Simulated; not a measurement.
**MoOs: from a guess to a relaxed structure**

The task: take a trial cell of MoOs to zero force and stress.

Computed with an electronic-structure code (DFT PBE, scalar-relativistic, plane waves, PAW, unless a step's input says otherwise).

### Step 1. The system as given

Symmetry: P4/mmm, No. 123, tetragonal system. Conventional cell: a = 3.945 Å, b = 3.945 Å, c = 14.000 Å, α = 90.00°, β = 90.00°, γ = 90.00°. Mo (site symmetry 4/mmm) is surrounded by 4 Os at 2.79 Å. Os (site symmetry 4/mmm) has 4 Mo at 2.79 Å as nearest neighbours.

As a file:

```
CELL_PARAMETERS angstrom
3.94508 0.00000 0.00000
0.00000 3.94508 0.00000
0.00000 0.00000 14.00000
ATOMIC_POSITIONS crystal
Mo 0.50000 0.50000 0.50000
Os 0.00000 0.00000 0.50000
```

The cell is invented: random sheet by layer group and Wyckoff sites. The dimensions are guesses.

Only a and b are periodic; c spans vacuum, so the box's volume, pressure and space group aren't properties of the sheet.

### Step 2. Probe: one point on a coarse mesh

The input, input.yaml:

```yaml
crystal:
  lattice:
    - [3.945075, 0.0, 0.0]
    - [0.0, 3.945075, 0.0]
    - [0.0, 0.0, 14.0]
  atoms:
    - { symbol: Mo, position: [0.5, 0.5, 0.5] }
    - { symbol: Os, position: [0.0, 0.0, 0.5] }
  periodic: [true, true, false]
basis:
  ecutwfc: 420
kpoints:
  mp_grid: { grid: [4, 4, 1] }
hamiltonian:
  xc: pbe
scf:
  occupations: { method: gaussian, width: 0.1 }
  lower_state_search: "off"
output:
  forces: true
  stress: true
  eigenvalues: true
```

Launch:

```bash
dft run input.yaml --threads 1 --pin off --max-ram 2048MiB --backend cpu --events-out ev --progress --plain --runs-dir out
```

The log of the run, shortened:

```text
Warning: crystal.periodic: the lattice vector that does not repeat stood 0.000° off the slab's normal, 14.000 Å along it as the deck builds it. The run solves the slab on a vector along the normal, 23.800 Å long, with every atom where it was (on the deck's vector they left 14.00 Å outside [...]
Warning: RAYON_NUM_THREADS=1 ignored (pool sized by the plan → 1); use --threads N
[...]
Pseudopotentials: kind: paw
Pseudopotential: Mo, paw, valence charge 14, recommended cutoff 420 eV (normal), Mo.paw
Pseudopotential: Os, paw, valence charge 16, recommended cutoff 420 eV (normal), Os.paw
Functional definition: PBE
[...]
Crystal: 2 atoms, lattice volume = 370.414 Å³
Basis set: ecut = 420 eV, 7287 PW (Γ), exchange–correlation on 54×54×320 points (8 copies of the dense FFT grid, shifted against one another)
[...]
SCF iter   1: F=—  HF=-16333.452280 eV  |F-HF|=—  |Δ(HF+E_count)|=         —  Δρ=1.42e-2  dr2=1.70e0  ethr=1.77e-3  ⟨swp⟩=10.5  Hψ=822  notcnv=0
[...]
SCF iter   9: F=-16333.357681 eV  HF=-16333.357681 eV  |F-HF|=3.02e-9  |Δ(HF+E_count)|=   6.66e-7  Δρ=5.33e-6  dr2=7.54e-8  ethr=3.33e-10  ⟨swp⟩=18.2  Hψ=993  notcnv=0
[...]
SCF converged after 9 iterations
Free energy (F): -16333.357681 eV
[...]
E sigma→0 (E₀):  -16333.334016 eV
Entropy (-TS):   -0.047330 eV (-23.665 meV/atom)
Fermi energy:    -5.309653 eV
[...]
--- Forces (eV/Å), atoms counted from 1 ---
  atom   1  Mo    -0.00000000    -0.00000000     0.00000000
  atom   2  Os    -0.00000000     0.00000000     0.00000000
[...]
--- 2D stress c σ (N/m, compression-positive) ---
      -14.561720      -0.000000       0.000000
       -0.000000     -14.561720       0.000000
        0.000000       0.000000       0.000000
  P = ½ c Tr σ = -14.5617 N/m
--- Band table (eV; the first three rows and the last of 6) ---
[... band rows left out ...]
[...]
  ° read free of the cell's end (the report's vacuum.weakly_bound_levels)
```

Wall time 10 s (1 thread of Arm Neoverse N1, shared host); peak memory 0.51 GiB.

From the probe: largest force 0.00 eV/Å, gap on this mesh none (metal). A guess like this is first relaxed loosely on the coarse mesh.

(Continued in part 2 of 3.)
